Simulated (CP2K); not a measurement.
# AM1 run of CH6N2O2Si (SMILES N[Si]1(O)NCO1)

Aim: the energy difference between two shapes of CH6N2O2Si at AM1, from 2 runs. 

The results are computed with CP2K 2026.2.

3 further runs of the same task are left out: 3 that didn't finish.

## 1. The molecule

CH6N2O2Si has 12 atoms, charge 0, and is taken as a singlet. SMILES: `N[Si]1(O)NCO1`. The shape comes from a force field and isn't a relaxed structure. This is one conformer, not always the lowest.

Bond lengths: N1–Si2 1.662 Å, Si2–O3 1.580 Å, Si2–N4 1.667 Å, N4–C5 1.521 Å, Si2–O6 1.631 Å, C5–O6 1.477 Å, N1–H7 0.977 Å, N1–H8 1.033 Å, O3–H9 1.021 Å, N4–H10 0.947 Å, C5–H11 1.091 Å, C5–H12 1.101 Å. Some angles: N1–Si2–O3 114.2°, N1–Si2–N4 107.8°, N1–Si2–O6 119.3°, O3–Si2–N4 107.4°, O3–Si2–O6 118.9°, N4–Si2–O6 82.8°, Si2–N4–C5 89.0°, N4–C5–O6 93.4°, Si2–O6–C5 91.9°, Si2–N1–H7 108.0°.

## 2. The energy at AM1

The input, job.inp:

```
&FORCE_EVAL
 METHOD QUICKSTEP
 &DFT
  ! Quickstep
  &QS
   METHOD AM1
   EPS_DEFAULT 1.0E-10
   &SE
    &COULOMB
     CUTOFF [angstrom] 50
     RC_RANGE [angstrom] 0
    &END COULOMB
    &EXCHANGE
     CUTOFF [angstrom] 50
     RC_RANGE [angstrom] 0
    &END EXCHANGE
   &END SE
  &END QS
  ! no periodic images
  &POISSON
   PERIODIC NONE
   POISSON_SOLVER ANALYTIC
  &END POISSON
  &SCF
   SCF_GUESS ATOMIC
   EPS_SCF 1.0E-06
   MAX_SCF 40
   &OT
    MINIMIZER DIIS
    PRECONDITIONER FULL_ALL
   &END OT
   &OUTER_SCF
    EPS_SCF 1.0E-06
    MAX_SCF 10
   &END OUTER_SCF
  &END SCF
  &PRINT
   &MOMENTS
    PERIODIC F
    REFERENCE COM
    MAX_MOMENT 1
   &END MOMENTS
   &MO_CUBES
    NLUMO 3
    NHOMO -1
    WRITE_CUBE F
   &END MO_CUBES
   &HIRSHFELD OFF
   &END HIRSHFELD
  &END PRINT
 &END DFT
 ! atoms, cell and kinds
 &SUBSYS
  &CELL
   ABC 13.3 14.3 13.8
   PERIODIC NONE
  &END CELL
  &COORD
   N     -0.364100    -1.679400     0.773000
   Si     0.225700    -0.134100     0.606700
   O      1.592400     0.121100     1.356800
   N      0.491000     0.138400    -1.016700
   C     -0.738600     1.033600    -1.039400
   O     -0.821100     1.104900     0.433200
   H      0.231500    -2.283900     0.289700
   H     -1.239900    -1.648900     0.225600
   H      1.604600    -0.019500     2.368300
   H      1.289800     0.643700    -1.073100
   H     -1.665500     0.631200    -1.450900
   H     -0.528600     2.037800    -1.439200
  &END COORD
  &TOPOLOGY
   &CENTER_COORDINATES
   &END CENTER_COORDINATES
  &END TOPOLOGY
 &END SUBSYS
&END FORCE_EVAL

&GLOBAL
 PROJECT_NAME job
 RUN_TYPE ENERGY
 PRINT_LEVEL MEDIUM
&END GLOBAL
```

Launch:

```bash
$ OMP_NUM_THREADS=1 cp2k.psmp -i job.inp > job.out 2>&1
```

What it wrote, shortened:

```text
CP2K| version string:                                       CP2K version 2026.2
[...]
 GLOBAL| Method name                                                        CP2K
[...]
 GLOBAL| Run type                                                         ENERGY
[...]
                             - Atoms:                                         12
[...]
                             - Spherical basis functions:                     30
[...]
 Number of electrons:                                                         36
[...]
     1 OT DIIS     0.15E+00    0.0     0.39084045       -41.2061551050 -4.12E+01
[...]
    10 OT DIIS     0.15E+00    0.0     0.00000074       -49.6011470762 -1.25E-09
  *** SCF run converged in    10 steps ***
  Core-core repulsion energy [eV]:                           3279.25437259537966
  Core Hamiltonian energy [eV]:                             -2261.36944602218500
  Two-electron integral energy [eV]:                        -4735.20155877960497
  Electronic energy [eV]:                                   -4628.97022541198749
  Total energy [eV]:                                        -1349.71585281660759
  Atomic reference energy [eV]:                              1345.84322009404150
  Heat of formation [kcal/mol]:                               -89.30503920973180
[...]
 SE_DIPOLE| Moment [Debye]          0.06783208       0.24728911      -0.44966762
 SE_DIPOLE| Derivative [a.u.]       0.00000000       0.00000000       0.00000000
 *** WARNING in qs_scf_post_se.F:140 :: Printing of MO cube files not ***
 *** implemented for Semi-Empirical method.                           ***
 ENERGY| Total FORCE_EVAL ( QS ) energy [hartree]            -49.601147076222944
[...]
```

Wall time 1 s (1 thread of Arm Neoverse N1, shared host); peak memory 0.14 GiB.

## 3. The distorted shape at the same level

The input, mol.inp:

```
&GLOBAL
   PROJECT_NAME mol
   RUN_TYPE ENERGY
   PRINT_LEVEL MEDIUM
&END
&FORCE_EVAL
   METHOD Quickstep
   &DFT
      # Quickstep
      &QS
         METHOD AM1
         EPS_DEFAULT 1.0E-10
         &SE
            &COULOMB
               CUTOFF [angstrom] 50
               RC_RANGE [angstrom] 0
            &END
            &EXCHANGE
               CUTOFF [angstrom] 50
               RC_RANGE [angstrom] 0
            &END
         &END
      &END
      &POISSON
         PERIODIC NONE
         POISSON_SOLVER ANALYTIC
      &END
      # self-consistent field
      &SCF
         SCF_GUESS ATOMIC
         EPS_SCF 1.0E-06
         MAX_SCF 40
         &OT
            MINIMIZER DIIS
            PRECONDITIONER FULL_ALL
         &END
         &OUTER_SCF
            EPS_SCF 1.0E-06
            MAX_SCF 10
         &END
      &END
      # extra output
      &PRINT
         &MOMENTS
            PERIODIC F
            REFERENCE COM
            MAX_MOMENT 1
         &END
         &MO_CUBES
            NLUMO 3
            NHOMO -1
            WRITE_CUBE F
         &END
         &HIRSHFELD OFF
         &END
      &END
   &END
   &SUBSYS
      &CELL
         ABC 13.3 14.3 13.8
         PERIODIC NONE
      &END
      &COORD
         N     -0.364100    -1.679400     0.773000
         Si     0.563201    -0.542790     1.182827
         O      1.592400     0.121100     1.356800
         N      0.491000     0.138400    -1.016700
         C     -0.738600     1.033600    -1.039400
         O     -0.821100     1.104900     0.433200
         H      0.231500    -2.283900     0.289700
         H     -1.239900    -1.648900     0.225600
         H      1.604600    -0.019500     2.368300
         H      1.289800     0.643700    -1.073100
         H     -1.665500     0.631200    -1.450900
         H     -0.528600     2.037800    -1.439200
      &END
      &TOPOLOGY
         &CENTER_COORDINATES
         &END
      &END
   &END
&END
```

Launch:

```bash
$ OMP_NUM_THREADS=1 cp2k.psmp mol.inp > mol.out
```

What it wrote, shortened:

```text
CP2K| version string:                                       CP2K version 2026.2
[...]
 GLOBAL| Method name                                                        CP2K
[...]
 GLOBAL| Run type                                                         ENERGY
[...]
                             - Atoms:                                         12
[...]
                             - Spherical basis functions:                     30
[...]
 Number of electrons:                                                         36
[...]
     1 OT DIIS     0.15E+00    0.0     0.39255321       -40.9127174749 -4.09E+01
[...]
    14 OT DIIS     0.15E+00    0.0     0.00000085       -49.1461231879 -1.46E-09
  *** SCF run converged in    14 steps ***
  Core-core repulsion energy [eV]:                           3230.00457664514533
  Core Hamiltonian energy [eV]:                             -2244.97260510157912
  Two-electron integral energy [eV]:                        -4644.73198934462107
  Electronic energy [eV]:                                   -4567.33859977388965
  Total energy [eV]:                                        -1337.33402312874455
  Atomic reference energy [eV]:                              1345.84322009404150
  Heat of formation [kcal/mol]:                               196.22675917629289
[...]
 SE_DIPOLE| Moment [Debye]         -3.35900723       4.18462273      -5.10330500
 SE_DIPOLE| Derivative [a.u.]       0.00000000       0.00000000       0.00000000
 *** WARNING in qs_scf_post_se.F:140 :: Printing of MO cube files not ***
 *** implemented for Semi-Empirical method.                           ***
 ENERGY| Total FORCE_EVAL ( QS ) energy [hartree]            -49.146123187943928
[...]
```

It took 1.2 s on 1 thread of Arm Neoverse N1, shared host; peak memory 0.14 GiB.

## 4. Results

Level: AM1.

```
                              quantity           value
             first shape: total energy    -49.60115 Eh
            first shape: dipole moment          0.52 D
        first shape: heat of formation  -89.3 kcal/mol
         distorted shape: total energy    -49.14612 Eh
        distorted shape: dipole moment          7.41 D
    distorted shape: heat of formation  196.2 kcal/mol
energy change with the atoms displaced       12.382 eV
```

In words: The first shape isn't relaxed at this level, so the change isn't measured from a minimum.
